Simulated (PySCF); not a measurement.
# C₆H₇NO₂: runs on many settings, part 2 of 2

PySCF 2.14.0. Atoms count from 0.

## Step 4: NMR shieldings: PBE0/cc-pVDZ in chloroform

The job: settings as JSON, then the geometry in Å.

```
{"job": {"kind": "nmr", "xc": "PBE0", "basis": "cc-pVDZ", "solvent": "chloroform", "pop": false}, "charge": 0, "multiplicity": 1}
C      1.802145     0.503093     0.791526
C      1.080196     0.230913    -0.522799
C     -0.002508    -0.818262    -0.350753
O     -0.705018    -1.107169    -1.584673
C     -1.896904    -0.730945    -1.088088
O     -2.969474    -0.715433    -1.586741
C     -1.338188    -0.383920     0.305585
C     -1.472066     0.987077     0.697596
N     -1.574440     2.085887     0.995026
H      2.251496    -0.408279     1.179920
H      2.588565     1.235099     0.634311
H      1.113311     0.898889     1.533938
H      0.634464     1.152268    -0.903581
H      1.785023    -0.137860    -1.270565
H      0.408361    -1.744478     0.062568
H     -1.712563    -1.037936     1.095320
```

With the program's defaults for keys left out, this is: GIAO PBE0/cc-pVDZ NMR shielding, non-relativistic, IEF-PCM chloroform.

The program printed:

```text
coarse grid: 14096 points
cycle   1  E = -437.3601131175  dE =  1.666e+00  |g| = 9.738e-01  |ddm| = 7.652e+00
cycle   2  E = -436.8147629054  dE =  5.454e-01  |g| = 1.932e+00  |ddm| = 3.444e+00
cycle   3  E = -437.5397821322  dE = -7.250e-01  |g| = 2.391e-01  |ddm| = 2.355e+00
cycle   4  E = -437.5502758331  dE = -1.049e-02  |g| = 9.650e-02  |ddm| = 4.015e-01
cycle   5  E = -437.5519338097  dE = -1.658e-03  |g| = 2.551e-02  |ddm| = 1.326e-01
cycle   6  E = -437.5520785484  dE = -1.447e-04  |g| = 5.431e-03  |ddm| = 4.434e-02
cycle   7  E = -437.5520837675  dE = -5.219e-06  |g| = 2.872e-03  |ddm| = 1.007e-02
final grid: 138264 points
cycle   8  E = -437.5659553745  dE = -1.618e-05  |g| = 1.426e-02  |ddm| = 6.836e-02
cycle   9  E = -437.5658875642  dE =  6.781e-05  |g| = 2.369e-02  |ddm| = 4.859e-02
cycle  10  E = -437.5659962343  dE = -1.087e-04  |g| = 2.510e-03  |ddm| = 2.945e-02
cycle  11  E = -437.5659975210  dE = -1.287e-06  |g| = 4.890e-04  |ddm| = 3.612e-03
cycle  12  E = -437.5659975635  dE = -4.250e-08  |g| = 1.387e-04  |ddm| = 7.423e-04
cycle  13  E = -437.5659975673  dE = -3.823e-09  |g| = 3.317e-05  |ddm| = 2.293e-04
cycle  14  E = -437.5659975676  dE = -2.624e-10  |g| = 6.483e-06  |ddm| = 6.350e-05
converged SCF energy = -437.5659975676

GIAO shielding tensors (ppm)
atom      isotropic    diamagn.    paramagn.     s11        s22        s33       span
  0 C      188.509     247.560     -59.051    182.259    184.499    198.770     16.510
  1 C      169.583     248.404     -78.821    156.169    170.976    181.604     25.435
  2 C      125.859     250.087    -124.228     87.610    131.280    158.688     71.078
  3 O       55.533     398.659    -343.125   -115.254     91.204    190.651    305.905
  4 C       41.567     257.033    -215.466    -56.611     86.872     94.439    151.050
  5 O      -42.542     396.424    -438.966   -260.089   -117.992    250.454    510.543
  6 C      153.855     254.699    -100.843    124.885    159.080    177.601     52.716
  7 C       89.143     264.329    -175.186    -14.162     -7.450    289.041    303.203
  8 N        0.424     344.631    -344.207   -153.907   -132.602    287.780    441.687
  9 H       30.973      30.779       0.194     26.776     28.565     37.579     10.803
 10 H       30.482      29.141       1.341     26.226     27.518     37.703     11.477
 11 H       30.675      33.427      -2.753     25.266     30.945     35.813     10.547
 12 H       29.693      33.980      -4.287     26.899     28.480     33.700      6.802
 13 H       29.496      30.405      -0.909     25.007     28.201     35.281     10.274
 14 H       27.253      32.689      -5.437     24.196     26.874     30.688      6.491
 15 H       27.390      29.335      -1.945     24.263     26.739     31.169      6.906
```

Wall time 37 s (1 thread of Arm Neoverse N1, shared host); peak memory 0.91 GiB.

In short: σ C4 41.6, C7 89.1, C2 125.9, C6 153.9, H14 27.25, H15 27.39 ppm.

## Step 5: TDDFT and polarisability: PBE0/def2-SVP

The job, as its differences from that of step 4:

```diff
@@ -1,2 +1,2 @@
-{"job": {"kind": "nmr", "xc": "PBE0", "basis": "cc-pVDZ", "solvent": "chloroform", "pop": false}, "charge": 0, "multiplicity": 1}
+{"job": {"kind": "uv", "xc": "PBE0", "basis": "def2-SVP", "nstates": 12, "ntriplets": 2, "tda": false, "scf": {"aux": "def2-universal-jkfit"}}, "charge": 0, "multiplicity": 1}
 C      1.802145     0.503093     0.791526
```

Level: TDDFT PBE0/def2-SVP, vertical, gas phase, core orbitals frozen in the response.

The program printed:

```text
final grid: 138264 points
cycle   1  E = -436.9889281723  dE =  1.596e+00  |g| = 1.013e+00  |ddm| = 4.544e+00
cycle   2  E = -436.2435739942  dE =  7.454e-01  |g| = 2.185e+00  |ddm| = 3.422e+00
cycle   3  E = -437.1853980272  dE = -9.418e-01  |g| = 2.835e-01  |ddm| = 2.489e+00
cycle   4  E = -437.1996405060  dE = -1.424e-02  |g| = 1.198e-01  |ddm| = 3.577e-01
cycle   5  E = -437.2022271559  dE = -2.587e-03  |g| = 2.880e-02  |ddm| = 1.191e-01
cycle   6  E = -437.2024190684  dE = -1.919e-04  |g| = 5.535e-03  |ddm| = 3.278e-02
cycle   7  E = -437.2024256720  dE = -6.604e-06  |g| = 1.522e-03  |ddm| = 7.113e-03
cycle   8  E = -437.2024261107  dE = -4.388e-07  |g| = 6.951e-04  |ddm| = 2.761e-03
cycle   9  E = -437.2024261893  dE = -7.856e-08  |g| = 3.786e-04  |ddm| = 8.171e-04
cycle  10  E = -437.2024262186  dE = -2.927e-08  |g| = 5.345e-05  |ddm| = 4.028e-04
cycle  11  E = -437.2024262192  dE = -6.658e-10  |g| = 1.395e-05  |ddm| = 8.404e-05
converged SCF energy = -437.2024262192

Static polarisability (au): isotropic 65.502, principal 52.146 69.132 75.228

Singlet excitations
state   eV       nm        f      main configurations
  1   5.9435    208.6   0.00300   H->L 0.91
  2   7.2208    171.7   0.01170   H->L+1 0.81
  3   7.7270    160.5   0.00720   H-2->L 0.59, H-1->L 0.09
  4   7.7434    160.1   0.01138   H->L+2 0.40, H-1->L 0.19, H-2->L 0.12
  5   7.9750    155.5   0.05007   H-1->L 0.58, H-3->L 0.13, H-2->L+1 0.12
  6   8.1435    152.2   0.00098   H-1->L+1 0.96
  7   8.2235    150.8   0.02801   H-3->L+1 0.34, H-2->L 0.18, H->L+2 0.15
  8   8.3454    148.6   0.00985   H-3->L 0.49, H->L+2 0.19
  9   8.4896    146.0   0.00475   H-3->L+1 0.27, H-2->L+2 0.23, H-2->L+1 0.11
 10   8.7285    142.0   0.02442   H-2->L+1 0.14, H-3->L+2 0.14, H->L+3 0.12
 11   8.8222    140.5   0.01622   H-1->L+2 0.74, H->L+3 0.14
 12   8.8762    139.7   0.00680   H-4->L 0.34, H-5->L 0.28, H-2->L+2 0.10

Triplet excitations (Tamm-Dancoff, eV): 5.3747 5.9711
```

Run time: 58 s. Hardware: 1 thread of Arm Neoverse N1, shared host; peak memory 0.76 GiB.

Key values: HOMO -8.58 eV, LUMO -0.46 eV; lowest singlet 5.94 eV.

## Step 6: Excited states and response: PBE0/def2-SVPD

The job, as its differences from that of step 5:

```diff
@@ -1,2 +1,2 @@
-{"job": {"kind": "uv", "xc": "PBE0", "basis": "def2-SVP", "nstates": 12, "ntriplets": 2, "tda": false, "scf": {"aux": "def2-universal-jkfit"}}, "charge": 0, "multiplicity": 1}
+{"job": {"kind": "uv", "xc": "PBE0", "basis": "def2-SVPD", "nstates": 25, "ntriplets": 0, "tda": false, "scf": {"aux": "def2-qzvpp-jkfit", "guess": "sap"}}, "charge": 0, "multiplicity": 1}
 C      1.802145     0.503093     0.791526
```

Method: TDDFT PBE0/def2-SVPD, vertical, gas phase, core orbitals frozen in the response.

The program printed:

```text
final grid: 138264 points
cycle   1  E = -342.2655715295  dE =  8.514e+01  |g| = 1.256e+01  |ddm| = 3.420e+02
cycle   2  E = -289.9895643245  dE =  5.228e+01  |g| = 1.830e+01  |ddm| = 3.824e+02
cycle   3  E = -390.0981731763  dE = -1.001e+02  |g| = 9.830e+00  |ddm| = 2.406e+02
cycle   4  E = -406.4205974135  dE = -1.632e+01  |g| = 7.547e+00  |ddm| = 5.576e+01
cycle   5  E = -386.3644428755  dE =  2.006e+01  |g| = 9.977e+00  |ddm| = 6.637e+01
cycle   6  E = -436.7627954518  dE = -5.040e+01  |g| = 1.399e+00  |ddm| = 5.135e+01
cycle   7  E = -436.5026845154  dE =  2.601e-01  |g| = 1.852e+00  |ddm| = 5.254e+00
cycle   8  E = -437.2136471805  dE = -7.110e-01  |g| = 2.607e-01  |ddm| = 3.288e+00
cycle   9  E = -437.2252258387  dE = -1.158e-02  |g| = 1.090e-01  |ddm| = 5.715e-01
cycle  10  E = -437.2271942305  dE = -1.968e-03  |g| = 5.957e-02  |ddm| = 1.990e-01
cycle  11  E = -437.2278831059  dE = -6.889e-04  |g| = 1.763e-02  |ddm| = 8.446e-02
cycle  12  E = -437.2279413649  dE = -5.826e-05  |g| = 1.101e-02  |ddm| = 4.154e-02
cycle  13  E = -437.2279629913  dE = -2.163e-05  |g| = 3.554e-03  |ddm| = 1.966e-02
cycle  14  E = -437.2279656013  dE = -2.610e-06  |g| = 7.194e-04  |ddm| = 6.758e-03
cycle  15  E = -437.2279657243  dE = -1.230e-07  |g| = 1.302e-04  |ddm| = 1.678e-03
cycle  16  E = -437.2279657281  dE = -3.764e-09  |g| = 4.687e-05  |ddm| = 3.785e-04
cycle  17  E = -437.2279657285  dE = -4.630e-10  |g| = 1.407e-05  |ddm| = 1.100e-04
converged SCF energy = -437.2279657285

Static polarisability (au): isotropic 76.423, principal 61.926 79.985 87.358

Singlet excitations
state   eV       nm        f      main configurations
  1   5.9009    210.1   0.00244   H->L 0.90
  2   7.1364    173.7   0.01427   H->L+1 0.80
  3   7.5903    163.3   0.00462   H-1->L 0.29, H-2->L 0.23, H->L+2 0.15
  4   7.6100    162.9   0.01435   H-2->L 0.47, H->L+2 0.27
  5   7.7936    159.1   0.05743   H-1->L 0.55, H-3->L 0.09, H-2->L+1 0.09
  6   8.0232    154.5   0.00482   H-1->L+1 0.89
  7   8.0822    153.4   0.02063   H->L+2 0.35, H-3->L 0.24, H-2->L 0.11
  8   8.0997    153.1   0.01924   H->L+3 0.21, H-3->L+1 0.21, H->L+1 0.10
  9   8.2454    150.4   0.01163   H-3->L 0.28, H->L+3 0.22, H-2->L+1 0.10
 10   8.3912    147.8   0.00084   H-3->L+1 0.32, H-2->L+2 0.16, H->L+3 0.13
 11   8.5400    145.2   0.01105   H-1->L+2 0.28, H-2->L+2 0.11, H->L+3 0.11
 12   8.6198    143.8   0.03736   H-1->L+2 0.52, H->L+3 0.13, H-2->L+1 0.09
 13   8.7357    141.9   0.01379   H-4->L 0.35, H->L+4 0.20, H-5->L 0.16
 14   8.7779    141.2   0.03375   H->L+4 0.42, H-5->L 0.14, H->L+5 0.13
 15   8.8885    139.5   0.00597   H-1->L+3 0.24, H-4->L 0.16, H-2->L+2 0.12
 16   8.9077    139.2   0.00261   H-1->L+3 0.46, H-5->L 0.26, H-4->L 0.10
 17   8.9424    138.6   0.03003   H->L+6 0.27, H-1->L+3 0.18, H-5->L 0.12
 18   9.0146    137.5   0.00717   H->L+5 0.59
 19   9.0249    137.4   0.02353   H-5->L+1 0.54, H->L+6 0.11, H-5->L 0.10
 20   9.0610    136.8   0.00998   H->L+6 0.27, H-4->L+1 0.14, H-2->L+3 0.12
 21   9.1658    135.3   0.00647   H-6->L 0.65, H-7->L 0.11
 22   9.2223    134.4   0.00181   H-2->L+3 0.34, H-4->L+1 0.25, H-5->L+1 0.09
 23   9.3003    133.3   0.03198   H-7->L 0.38, H-6->L 0.14, H-2->L+3 0.13
 24   9.3944    132.0   0.00919   H-1->L+4 0.70
 25   9.4604    131.1   0.01044   H-3->L+3 0.26, H-6->L+1 0.18, H-3->L+2 0.14
```

Run time: 2.5 min. Hardware: 1 thread of Arm Neoverse N1, shared host; peak memory 0.98 GiB.

This run: HOMO -8.79 eV, LUMO -0.77 eV; lowest singlet 5.90 eV.

## Step 7: Side by side: electronic excitations

Excitations and ground-state properties, with basis size and wall time:

| run | lowest singlet (eV) | brightest (eV) | f | gap (eV) | α (Å³) | μ (D) | functions | time |
| --- | --- | --- | --- | --- | --- | --- | --- | --- |
| PBE0/3-21G | 5.91 | 7.82 | 0.022 | 8.11 | 8.81 | 4.47 | 95 | 26 s |
| PBE0/def2-SVP | 5.94 | 7.97 | 0.050 | 8.11 | 9.71 | 4.65 | 161 | 58 s |
| PBE0/def2-SVPD | 5.90 | 7.79 | 0.057 | 8.03 | 11.32 | 4.94 | 242 | 2.5 min |

## Step 8: Run by run: NMR shifts

Isotropic shieldings (ppm) of some atoms, chosen among heavy atoms and hydrogens apart, means over like atoms, with basis size and wall time:

| run | C7 | C2 | C1 | C0 | H12 | H9 | O3 | functions | time |
| --- | --- | --- | --- | --- | --- | --- | --- | --- | --- |
| OLYP/IGLO-II in acetone | 73.7 | 108.7 | 155.2 | 175.7 | 29.97 | 31.04 | 24.1 | 240 | 49 s |
| PBE0/cc-pVDZ in chloroform | 89.1 | 125.9 | 169.6 | 188.5 | 29.69 | 30.71 | 55.5 | 161 | 37 s |

## Step 9: Outcome

The summary covers parts 1 to 2.

| quantity | value |
| --- | --- |
| lowest singlet (PBE0/3-21G) | 5.91 eV (210 nm), f = 0.003 |
| brightest single state of those computed | state 3, 7.82 eV, f = 0.022 |
| lowest triplet | 5.32 eV |
| potential on the surface of density 0.002 e/bohr³, 1st and 99th percentile | -1.69 V and 1.87 V |
| shieldings of C, H (OLYP/IGLO-II, acetone) | C4 29.0, C7 73.7, C2 108.7, C6 141.5, C1 155.2, C0 175.7, H14 27.3, H15 27.4 ppm and more |
| range of the lowest singlet | 5.90 to 5.94 eV |
| range of the shielding of O3 | 24.1 to 55.5 ppm |

Single values in the summary come from the first sound run of each kind (PBE0/3-21G; OLYP/IGLO-II), which need not be the best level. The lowest singlet, at 5.91 eV, is HOMO→LUMO 0.92 and is weak; of the 3 states computed, the strongest absorption comes from state 3 at 7.82 eV (the last computed, so partners may be missing). The lowest triplet lies 0.58 eV below the lowest singlet (triplets in Tamm-Dancoff, singlets in full TDDFT). The basis of PBE0/3-21G has no diffuse functions, so Rydberg states are missing and the high states are unreliable. The lowest singlet runs from 5.90 eV (PBE0/def2-SVPD) to 5.94 eV (PBE0/def2-SVP), while the orbital gap spans 8.03 to 8.11 eV. The lowest state need not be the same one in every run. The runs solved for a few states only, so the brightest column depends on that window. In ppm, O3 moves most: its shielding spreads over 31.5 ppm, from 24.1 (OLYP/IGLO-II in acetone) to 55.5 (PBE0/cc-pVDZ in chloroform).
